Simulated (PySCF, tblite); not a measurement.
# C₂₀H₁₈O: electronic excitations, NMR shifts

What do calculations give for the electronic excitations, NMR shifts of C₂₀H₁₈O (`COc1ccc([C@]23[C@H]4[C@@H]5[C@H](C[C@H]42)[C@@]53c2ccccc2)cc1`)?

Computed with tblite 0.8.0 and PySCF 2.14.0 and routines of our own; the level stands in each step. Atoms count from 0.

### Step 1. The starting structure

39 atoms, charge 0, multiplicity 1; geometry from: force field, distance geometry or constructed start.

### Step 2. Relaxing the molecule with GFN2-xTB

What the job is given:

```
{"job": {"kind": "relax", "xc": "GFN2-xTB", "basis": "xTB"}, "charge": 0, "multiplicity": 1}
C      4.899000     2.494000    -1.182700
O      4.495000     1.589500    -0.168900
C      3.326000     0.917300    -0.354100
C      2.483900     1.035000    -1.468800
C      1.300800     0.280800    -1.524500
C      0.918400    -0.596500    -0.503000
C     -0.341700    -1.366700    -0.596900
C     -0.630700    -2.409500    -1.659300
C     -2.145900    -2.339000    -2.003900
C     -2.724600    -1.895900    -0.626200
C     -1.836700    -2.473500     0.457300
C     -0.503700    -2.805200    -0.200900
C     -1.675700    -1.037500     0.069000
C     -1.976100     0.120700     0.936100
C     -1.564000     0.182500     2.279600
C     -1.849800     1.280500     3.095700
C     -2.558900     2.359500     2.572200
C     -2.980900     2.329000     1.244300
C     -2.689500     1.228400     0.444200
C      1.779900    -0.685500     0.610200
C      2.957300     0.061200     0.680700
H      5.065500     1.976900    -2.129200
H      5.844700     2.954600    -0.867700
H      4.157500     3.297000    -1.300400
H      2.716200     1.691600    -2.291700
H      0.652400     0.387900    -2.396900
H      0.073100    -2.708200    -2.410200
H     -2.537100    -3.315300    -2.296100
H     -2.342100    -1.584100    -2.774400
H     -3.776300    -1.756400    -0.501000
H     -2.140600    -2.731800     1.451200
H      0.313100    -3.345500     0.232600
H     -0.997500    -0.651000     2.698000
H     -1.507900     1.294600     4.125700
H     -2.779500     3.218800     3.194700
H     -3.530400     3.175100     0.829400
H     -3.019700     1.225800    -0.599200
H      1.520000    -1.339600     1.433100
H      3.601400    -0.039000     1.552200
```

The run is started by

```sh
$ OMP_NUM_THREADS=1 python large_run.py task.json out
```

The driver reads the jobs from task.json and runs them one after another.

Log:

```text
step      E/eV     max force
  0   -1523.48283    2.227
  1   -1523.65863    0.732
  2   -1523.71356    0.567
  3   -1523.76794    0.462
  4   -1523.79734    0.372
  5   -1523.82490    0.290
  6   -1523.84087    0.247
  7   -1523.85464    0.222
  8   -1523.86630    0.262
  9   -1523.87534    0.219
 10   -1523.88084    0.147
 11   -1523.88386    0.093
 12   -1523.88579    0.091
 13   -1523.88741    0.075
 14   -1523.88865    0.052
 15   -1523.88956    0.061
 16   -1523.89042    0.064
 17   -1523.89145    0.069
 18   -1523.89267    0.075
 19   -1523.89403    0.073
 20   -1523.89556    0.081
 21   -1523.89728    0.087
 22   -1523.89899    0.088
 23   -1523.90052    0.097
 24   -1523.90192    0.094
 25   -1523.90343    0.093
 26   -1523.90507    0.082
 27   -1523.90645    0.071
 28   -1523.90734    0.054
 29   -1523.90793    0.049
 30   -1523.90849    0.040
 31   -1523.90909    0.056
 32   -1523.90977    0.054
 33   -1523.91056    0.058
 34   -1523.91148    0.051
 35   -1523.91246    0.054
 36   -1523.91337    0.056
 37   -1523.91420    0.075
 38   -1523.91502    0.075
 39   -1523.91578    0.051
 40   -1523.91638    0.048
 41   -1523.91683    0.040
 42   -1523.91721    0.037
 43   -1523.91759    0.034
 44   -1523.91794    0.028
 45   -1523.91820    0.027
 46   -1523.91840    0.025
 47   -1523.91856    0.021
 48   -1523.91868    0.020
```

Step by step:

```csv
step,energy from step 0 (eV),largest force (eV/Å)
0,0.0000,2.2269
1,-0.1758,0.7321
2,-0.2307,0.5669
3,-0.2851,0.4625
4,-0.3145,0.3713
5,-0.3421,0.2905
6,-0.3580,0.2468
7,-0.3718,0.2220
8,-0.3835,0.2620
11,-0.4010,0.0930
14,-0.4058,0.0515
17,-0.4086,0.0689
21,-0.4144,0.0874
24,-0.4191,0.0944
27,-0.4236,0.0710
30,-0.4257,0.0401
34,-0.4287,0.0506
37,-0.4314,0.0752
40,-0.4335,0.0475
44,-0.4351,0.0281
45,-0.4354,0.0267
46,-0.4356,0.0251
47,-0.4357,0.0206
48,-0.4359,0.0195
```

Distances of close pairs at the start and the end, largest changes first:

| bond | before (Å) | after (Å) | change (Å) |
| --- | --- | --- | --- |
| C8–C9 | 1.559 | 1.505 | -0.053 |
| C7–C8 | 1.555 | 1.506 | -0.050 |
| C6–C12 | 1.527 | 1.559 | +0.032 |
| C3–C4 | 1.404 | 1.384 | -0.020 |
| C19–C20 | 1.396 | 1.377 | -0.019 |
| C9–C12 | 1.523 | 1.505 | -0.018 |
| C5–C19 | 1.410 | 1.393 | -0.017 |
| C13–C14 | 1.407 | 1.391 | -0.016 |

The next job starts from the end point, and lists it.

### Step 3. Harmonic vibrations with GFN2-xTB

What the job is given:

```
{"job": {"kind": "ir", "xc": "GFN2-xTB", "basis": "xTB"}, "charge": 0, "multiplicity": 1}
C      4.839791     2.494614    -1.215063
O      4.427634     1.642345    -0.176150
C      3.260573     0.952013    -0.322646
C      2.414212     1.035522    -1.421922
C      1.264491     0.266139    -1.466747
C      0.935186    -0.596728    -0.430260
C     -0.279888    -1.421380    -0.500844
C     -0.657688    -2.356861    -1.619449
C     -2.108268    -2.204827    -1.993511
C     -2.649421    -1.860457    -0.631592
C     -1.854909    -2.547843     0.452261
C     -0.517477    -2.881833    -0.211373
C     -1.643964    -1.081480     0.173723
C     -1.928632     0.114253     0.979383
C     -1.493941     0.206895     2.296998
C     -1.782967     1.329325     3.050576
C     -2.505190     2.372474     2.495857
C     -2.932341     2.293215     1.181000
C     -2.644550     1.171142     0.426635
C      1.778023    -0.659239     0.677078
C      2.924050     0.101813     0.731780
H      4.983718     1.947687    -2.152727
H      5.792638     2.912864    -0.893964
H      4.125292     3.308239    -1.376587
H      2.638500     1.689994    -2.249691
H      0.614942     0.335308    -2.327701
H      0.079110    -2.618018    -2.363420
H     -2.536517    -3.126338    -2.391354
H     -2.264741    -1.399390    -2.713027
H     -3.702347    -1.673615    -0.485638
H     -2.273616    -3.037610     1.313430
H      0.167547    -3.651182     0.097882
H     -0.936447    -0.610889     2.729489
H     -1.449804     1.387000     4.076732
H     -2.735350     3.245241     3.088850
H     -3.495784     3.105831     0.744938
H     -2.976906     1.103487    -0.599365
H      1.532800    -1.320383     1.495189
H      3.587092     0.053125     1.581185
```

Log:

```text
mode    cm-1     km/mol
  1     -28.0      0.09
  2      11.8      0.49
  3      26.1      0.04
  4      64.0      0.05
  5      67.7      0.81
  6      98.5      0.17
  7     107.0      2.69
  8     165.9      2.27
  9     212.9      1.09
 10     228.1      0.29
 11     240.0      0.23
 12     270.2      1.13
 13     304.7      0.18
 14     307.3      1.27
 15     348.2      0.73
 16     368.5      0.03
 17     379.0      0.12
 18     400.4      2.43
 19     447.3      0.21
 20     478.9      0.17
 21     496.8      4.55
 22     523.1      3.08
 23     573.0     11.01
 24     588.3      1.22
 25     602.2      1.54
 26     611.7      1.54
 27     648.4      1.98
 28     667.4      3.57
 29     679.3      6.05
 30     711.3      0.67
 31     725.7      0.10
 32     753.3     14.80
 33     789.3     25.04
 34     804.1     30.16
 35     842.8      6.20
 36     861.1      1.58
 37     873.4      0.98
 38     876.9      0.06
 39     887.8      2.76
 40     899.1      0.14
 41     902.5      0.06
 42     920.3      0.47
 43     921.2      1.39
 44     928.4      0.05
 45     931.4      0.06
 46     946.1      3.40
 47     962.1      2.27
 48     968.2      1.58
 49     974.9      7.38
 50     981.4      1.02
 51     987.9      0.59
 52    1001.9      3.14
 53    1031.2      1.71
 54    1052.1      0.48
 55    1061.9      2.45
 56    1065.8     43.25
 57    1071.2      2.53
 58    1082.6      0.26
 59    1096.6      2.61
 60    1100.4      3.25
 61    1120.2      0.12
 62    1122.6      1.96
 63    1128.4      2.45
 64    1142.5      0.48
 65    1158.6      4.90
 66    1164.0      0.49
 67    1182.5      0.20
 68    1190.4     46.12
 69    1194.1      0.48
 70    1195.7      2.63
 71    1235.7    151.51
 72    1254.3      8.69
 73    1258.8     46.99
 74    1270.8     19.22
 75    1281.1      0.34
 76    1288.6      1.12
 77    1294.7     31.59
 78    1319.2      0.13
 79    1328.9     36.99
 80    1401.7      0.46
 81    1412.9      2.26
 82    1434.2      2.56
 83    1435.3      6.41
 84    1444.8     51.44
 85    1473.0      5.06
 86    1476.1      1.05
 87    1485.9     15.71
 88    1507.4      8.71
 89    1512.6     93.65
 90    1573.3     18.91
 91    1585.6      0.06
 92    1604.9     10.03
 93    1610.9     53.93
 94    2929.1     46.03
 95    2944.6     32.93
 96    2969.8     45.68
 97    2987.0     51.36
 98    3025.8     20.18
 99    3069.0      9.69
100    3073.0      5.61
101    3076.7     12.84
102    3081.1     44.89
103    3083.1     15.15
104    3085.8     54.48
105    3087.4     53.07
106    3089.4     22.30
107    3092.4     36.50
108    3100.0     40.57
109    3105.7     23.10
110    3107.2     58.12
111    3113.9     55.86
```

The strongest bands and the atoms that carry them (share of the mass-weighted mode):

```csv
cm⁻¹,km/mol,atoms
1236,151.5,"C2 20 %, H37 15 %, O1 12 %"
1445,51.4,"C6 24 %, C7 13 %"
1513,93.7,"C6 22 %, C5 21 %, C20 11 %, C2 10 %"
1611,53.9,"C19 22 %, C20 21 %, C4 20 %, C3 16 %"
3086,54.5,"H32 40 %, H34 14 %, H37 11 %, H35 10 %"
3087,53.1,"H29 55 %, H26 22 %"
3107,58.1,"H31 43 %, H30 41 %"
3114,55.9,"H30 47 %, H31 43 %"
```

### Step 4. Electronic excitations: TDA PBE0/def2-SVP

Settings changed since step 3:

```diff
@@ -1,2 +1,2 @@
-{"job": {"kind": "ir", "xc": "GFN2-xTB", "basis": "xTB"}, "charge": 0, "multiplicity": 1}
+{"job": {"kind": "uv", "basis": "def2-SVP", "grid": 1, "kgrid": 0, "vcut": 1.5, "nstates": 6, "ntriplets": 2, "tda": true, "delta": ["ip_vertical"], "pop": true, "xc": "PBE0"}, "charge": 0, "multiplicity": 1}
 C      4.839791     2.494614    -1.215063
```

Level: TDA PBE0/def2-SVP, vertical, gas phase, core orbitals frozen in the response, virtual orbitals cut by energy.

Log:

```text
start: PBE on a coarse grid of 31925 points
cycle   1  E = -846.0078583113  dE =  3.367e+00  |g| = 8.740e-01  |ddm| = 8.746e+00
cycle   2  E = -845.7666647826  dE =  2.412e-01  |g| = 1.354e+00  |ddm| = 4.153e+00
cycle   3  E = -846.2059557651  dE = -4.393e-01  |g| = 2.386e-01  |ddm| = 2.952e+00
cycle   4  E = -846.2169072436  dE = -1.095e-02  |g| = 9.691e-02  |ddm| = 3.936e-01
cycle   5  E = -846.2187999452  dE = -1.893e-03  |g| = 4.204e-02  |ddm| = 1.872e-01
cycle   6  E = -846.2192151313  dE = -4.152e-04  |g| = 1.634e-02  |ddm| = 8.459e-02
cycle   7  E = -846.2192790398  dE = -6.391e-05  |g| = 5.096e-03  |ddm| = 3.116e-02
final grid: 138399 points
cycle   8  E = -846.5015309610  dE = -9.450e-03  |g| = 5.957e-02  |ddm| = 1.632e+00
cycle   9  E = -846.5008306783  dE =  7.003e-04  |g| = 8.407e-02  |ddm| = 2.058e-01
cycle  10  E = -846.5023590159  dE = -1.528e-03  |g| = 1.366e-02  |ddm| = 1.204e-01
cycle  11  E = -846.5023998149  dE = -4.080e-05  |g| = 4.085e-03  |ddm| = 2.127e-02
cycle  12  E = -846.5024044769  dE = -4.662e-06  |g| = 1.793e-03  |ddm| = 7.915e-03
cycle  13  E = -846.5024064358  dE = -1.959e-06  |g| = 4.457e-04  |ddm| = 3.593e-03
cycle  14  E = -846.5024045448  dE =  1.891e-06  |g| = 1.523e-04  |ddm| = 1.012e-03
cycle  15  E = -846.5024049096  dE = -3.648e-07  |g| = 3.520e-05  |ddm| = 3.199e-04
converged SCF energy = -846.5024049096
Vertical ionisation energy (delta-SCF) = 7.5077 eV   <S^2> = 0.757

Static polarisability (au): isotropic 197.795, principal 180.876 189.667 222.841

Singlet excitations
state   eV       nm        f      main configurations
  1   5.0839    243.9   0.02111   H->L 0.78
  2   5.1916    238.8   0.00914   H->L+1 0.66, H-1->L+1 0.21
  3   5.2772    234.9   0.00699   H-1->L 0.75
  4   5.4212    228.7   0.05525   H-1->L+1 0.53, H->L+1 0.24
  5   5.4705    226.6   0.00247   H->L+2 0.66
  6   5.5298    224.2   0.01172   H-1->L+2 0.53, H-3->L+1 0.10, H-1->L+1 0.09

Triplet excitations (Tamm-Dancoff, eV): 3.9562 4.0904
```

Run time: 1.7 min. Hardware: 1 thread of Arm Neoverse V2, shared host; peak memory 0.68 GiB.

Frontier orbitals and where they lie:

```
orbital     eV                         atoms
 HOMO−4  -7.26   C19 20 %, C3 19 %, C20 16 %
 HOMO−3  -7.13  C17 20 %, C14 19 %, C15 16 %
 HOMO−2  -6.94   C16 20 %, C13 20 %, C18 9 %
 HOMO−1  -6.34   C10 20 %, C6 15 %, C12 14 %
   HOMO  -6.08     C5 19 %, O1 16 %, C2 13 %
   LUMO  -0.13   C4 15 %, C20 14 %, C14 14 %
 LUMO+1  -0.04  C16 22 %, C13 21 %, C18 17 %
 LUMO+2   0.21   C17 15 %, C14 15 %, C4 14 %
 LUMO+3   0.32    C2 23 %, C5 22 %, C19 16 %
```

With each of the 6 states as a Gaussian band of 0.4 eV half-width at 1/e, the curve within the window shown has maxima at 232 nm (ε 3,800) L/(mol cm). Beyond the last state computed it falls off for lack of states. The curve at chosen wavelengths:

(nm, ε (L/mol/cm)): (213, 1200), (216, 1735), (218, 2121), (221, 2692), (223, 3037), (226, 3453), (228, 3644), (231, 3780), (233, 3772), (236, 3627), (238, 3457), (241, 3121), (243, 2861), (246, 2449), (248, 2173), (251, 1775), (253, 1530), (256, 1199), (258, 1006), (261, 759), (263, 621), (266, 452), (268, 362), (271, 254), (273, 199), (276, 136)

Further results of this job:

```csv
property,computed
dipole moment (D),1.38
polarisability (Å³),29.31
HOMO–LUMO gap (eV),5.95
−ε(HOMO) (eV),6.08
```

### Step 5. NMR shifts: GIAO KT2/pcSseg-1

Settings changed since step 4:

```diff
@@ -1,2 +1,2 @@
-{"job": {"kind": "uv", "basis": "def2-SVP", "grid": 1, "kgrid": 0, "vcut": 1.5, "nstates": 6, "ntriplets": 2, "tda": true, "delta": ["ip_vertical"], "pop": true, "xc": "PBE0"}, "charge": 0, "multiplicity": 1}
+{"job": {"kind": "nmr", "basis": "pcSseg-1", "pop": false, "xc": "KT2"}, "charge": 0, "multiplicity": 1}
 C      4.839791     2.494614    -1.215063
```

Level: GIAO KT2/pcSseg-1 NMR shielding, non-relativistic, gas phase.

Log:

```text
start: PBE on a coarse grid of 31925 points
cycle   1  E = -846.4976418743  dE =  3.545e+00  |g| = 9.350e-01  |ddm| = 6.652e+00
cycle   2  E = -846.2156293714  dE =  2.820e-01  |g| = 1.458e+00  |ddm| = 3.122e+00
cycle   3  E = -846.7128049563  dE = -4.972e-01  |g| = 2.534e-01  |ddm| = 2.220e+00
cycle   4  E = -846.7245503316  dE = -1.175e-02  |g| = 9.917e-02  |ddm| = 3.510e-01
cycle   5  E = -846.7264854310  dE = -1.935e-03  |g| = 4.118e-02  |ddm| = 1.549e-01
cycle   6  E = -846.7268694906  dE = -3.841e-04  |g| = 1.742e-02  |ddm| = 7.486e-02
cycle   7  E = -846.7269388907  dE = -6.940e-05  |g| = 5.267e-03  |ddm| = 2.521e-02
final grid: 293630 points
cycle   8  E = -863.0940305738  dE = -4.717e-02  |g| = 1.230e-01  |ddm| = 8.487e-01
cycle   9  E = -863.0815625725  dE =  1.247e-02  |g| = 2.766e-01  |ddm| = 3.903e-01
cycle  10  E = -863.0966632252  dE = -1.510e-02  |g| = 3.053e-02  |ddm| = 3.123e-01
cycle  11  E = -863.0969050954  dE = -2.419e-04  |g| = 1.089e-02  |ddm| = 5.209e-02
cycle  12  E = -863.0969293079  dE = -2.421e-05  |g| = 4.905e-03  |ddm| = 1.896e-02
cycle  13  E = -863.0969359328  dE = -6.625e-06  |g| = 1.275e-03  |ddm| = 8.976e-03
cycle  14  E = -863.0969348352  dE =  1.098e-06  |g| = 6.325e-04  |ddm| = 2.329e-03
cycle  15  E = -863.0969348153  dE =  1.991e-08  |g| = 1.252e-04  |ddm| = 8.619e-04
cycle  16  E = -863.0969349677  dE = -1.525e-07  |g| = 4.207e-05  |ddm| = 2.350e-04
converged SCF energy = -863.0969349677

GIAO shielding tensors (ppm)
atom      isotropic    diamagn.    paramagn.     s11        s22        s33       span
  0 C      130.109     243.078    -112.968    100.907    110.526    178.895     77.989
  1 O      220.121     391.350    -171.229    117.231    268.297    274.836    157.605
  2 C       29.179     266.155    -236.976    -36.418     14.141    109.815    146.233
  3 C       83.347     261.672    -178.325      1.885     69.746    178.412    176.527
  4 C       59.088     252.907    -193.818    -39.269     56.446    160.089    199.358
  5 C       61.173     257.490    -196.317    -22.578     37.019    169.076    191.654
  6 C      143.597     233.519     -89.922    110.355    130.901    189.535     79.180
  7 C      151.170     252.226    -101.056    121.322    135.529    196.659     75.336
  8 C      149.020     251.857    -102.837    130.334    156.410    160.316     29.982
  9 C      151.806     258.026    -106.220    122.250    135.964    197.203     74.953
 10 C      161.299     258.228     -96.929    132.860    151.276    199.761     66.901
 11 C      161.906     255.938     -94.032    132.927    151.583    201.208     68.281
 12 C      143.023     235.533     -92.510    110.204    130.297    188.568     78.363
 13 C       52.532     256.032    -203.500    -35.706     23.887    169.415    205.122
 14 C       57.624     249.764    -192.140    -41.550     51.568    162.854    204.404
 15 C       62.895     254.171    -191.276    -38.421     53.853    173.251    211.672
 16 C       64.029     254.199    -190.170    -34.733     52.235    174.583    209.317
 17 C       62.756     254.219    -191.463    -38.549     53.899    172.919    211.468
 18 C       59.477     249.692    -190.215    -40.483     56.921    161.993    202.477
 19 C       57.367     251.634    -194.267    -39.449     52.406    159.143    198.593
 20 C       72.741     255.328    -182.587     -6.914     64.918    160.219    167.133
 21 H       27.993      26.292       1.701     24.343     25.683     33.952      9.609
 22 H       27.486      23.837       3.649     23.044     25.782     33.632     10.588
 23 H       27.968      29.342      -1.374     24.492     25.775     33.637      9.145
 24 H       25.340      34.639      -9.299     20.681     25.492     29.847      9.166
 25 H       24.601      36.391     -11.790     19.864     22.779     31.159     11.296
 26 H       29.939      34.311      -4.372     24.026     27.434     38.357     14.331
 27 H       29.389      28.479       0.910     24.842     25.067     38.259     13.418
 28 H       29.023      32.547      -3.524     25.079     25.489     36.501     11.422
 29 H       29.879      35.132      -5.253     24.010     27.189     38.438     14.428
 30 H       29.648      36.866      -7.218     24.389     26.375     38.179     13.790
 31 H       29.639      36.466      -6.827     24.534     26.214     38.169     13.635
 32 H       24.009      35.769     -11.760     20.727     21.341     29.959      9.232
 33 H       24.445      30.704      -6.259     20.941     24.736     27.659      6.718
 34 H       24.603      28.647      -4.044     21.128     26.191     26.490      5.361
 35 H       24.523      30.052      -5.529     20.842     25.081     27.645      6.802
 36 H       24.507      35.546     -11.039     19.908     22.429     31.184     11.275
 37 H       24.087      36.315     -12.228     20.521     21.935     29.806      9.285
 38 H       24.800      32.624      -7.824     20.710     25.319     28.371      7.661
```

Wall time 49 s (1 thread of Arm Neoverse V2, shared host); peak memory 0.68 GiB.

Shifts follow as δ = σ(reference) − σ, with reference shieldings (ppm) from runs at the same level and on the same kind of geometry: 1H TMS 31.62, 13C TMS 185.6, 17O H2O 332.3. The references are single molecules in the gas phase, so shifts against H2O, NH3 or PH3 are not on the usual liquid scales. Atoms listed in one row are averaged.

```csv
atoms,environment,σ (ppm),δ (ppm)
C2,aromatic carbon bearing oxygen,29.2,156.4
C13,substituted aromatic carbon,52.5,133.1
"C4, C19",aromatic CH,58.2,127.4
"C14, C18",aromatic CH,58.6,127.0
C5,substituted aromatic carbon,61.2,124.4
"C15, C17",aromatic CH,62.8,122.8
C16,aromatic CH,64.0,121.6
"C3, C20",aromatic CH,78.0,107.6
C0,methyl carbon bonded to O,130.1,55.5
C12,three-membered-ring carbon,143.0,42.6
C6,three-membered-ring carbon,143.6,42.0
C8,sp3 CH2 in a ring,149.0,36.6
C7,three-membered-ring carbon,151.2,34.4
C9,three-membered-ring carbon,151.8,33.8
C10,three-membered-ring carbon,161.3,24.3
C11,three-membered-ring carbon,161.9,23.7
"H32, H36",hydrogen on an aromatic CH,24.26,7.36
"H25, H37",hydrogen on an aromatic CH,24.34,7.28
"H33, H35",hydrogen on an aromatic CH,24.48,7.14
H34,hydrogen on an aromatic CH,24.60,7.02
"H24, H38",hydrogen on an aromatic CH,25.07,6.55
"H21, H22, H23",hydrogen on a methyl carbon bonded to O,27.82,3.81
H28,hydrogen on an sp3 CH2 in a ring,29.02,2.60
H27,hydrogen on an sp3 CH2 in a ring,29.39,2.23
H31,hydrogen on a three-membered-ring carbon,29.64,1.98
H30,hydrogen on a three-membered-ring carbon,29.65,1.98
H29,hydrogen on a three-membered-ring carbon,29.88,1.74
H26,hydrogen on a three-membered-ring carbon,29.94,1.68
O1,ether oxygen,220.1,112.2
```

Ring of atoms C2, C3, C4, C5, C19, C20: NICS(0) -9.3, NICS(1) -10.9, NICS(1)zz -25.0 ppm.

Ring of atoms C6, C7, C8, C9, C12: NICS(0) -13.5, NICS(1) -12.9, NICS(1)zz -14.0 ppm.

The two faces differ (NICS(1)zz -20.9 and -7.2 ppm).

Ring of atoms C6, C7, C11: NICS(0) -42.8, NICS(1) -11.3, NICS(1)zz -28.1 ppm.

The two faces differ (NICS(1)zz -22.4 and -33.8 ppm).

In rings of three or four atoms NICS is ruled by the nearby σ bonds, so it says little on aromaticity.

### Step 6. Outcome

| quantity | value |
| --- | --- |
| strongest single infrared mode (GFN2-xTB) | 1236 cm⁻¹, 152 km/mol |
| zero-point energy (GFN2-xTB) | 197.3 kcal/mol |
| lowest singlet (PBE0/def2-SVP) | 5.08 eV (244 nm), f = 0.021 |
| brightest single state of those computed | state 4, 5.42 eV, f = 0.055 |
| lowest triplet | 3.96 eV |
| 13C shifts against TMS (KT2/pcSseg-1) | 156.4, 133.1, 127.4, 127.0, 124.4, 122.8, 121.6, 107.6, 55.5, 42.6, 42.0, 36.6, 34.4, 33.8 ppm and more |
| 1H shifts against TMS (KT2/pcSseg-1) | 7.36, 7.28, 7.14, 7.02, 6.55, 3.81, 2.60, 2.23, 1.98, 1.98, 1.74, 1.68 ppm |
| 17O shifts against H2O (KT2/pcSseg-1) | 112.2 ppm |

**Reading.** The lowest mode is imaginary (28i cm⁻¹), so the xTB geometry is not a minimum. The strongest single mode, at 1236 cm⁻¹, has its largest shares on C2, H37 and O1 (the list is cut at 3 atoms). Unscaled tight-binding wavenumbers are off by several per cent, some by more. Its intensities can rank the bands wrongly. The lowest singlet, at 5.08 eV, is HOMO→LUMO 0.78 and is weak; of the 6 states computed, the strongest absorption comes from state 4 at 5.42 eV. The lowest triplet lies 1.13 eV below the lowest singlet. NICS(1)zz of -25 ppm above the planar ring from C2 marks a diatropic (aromatic) ring current.
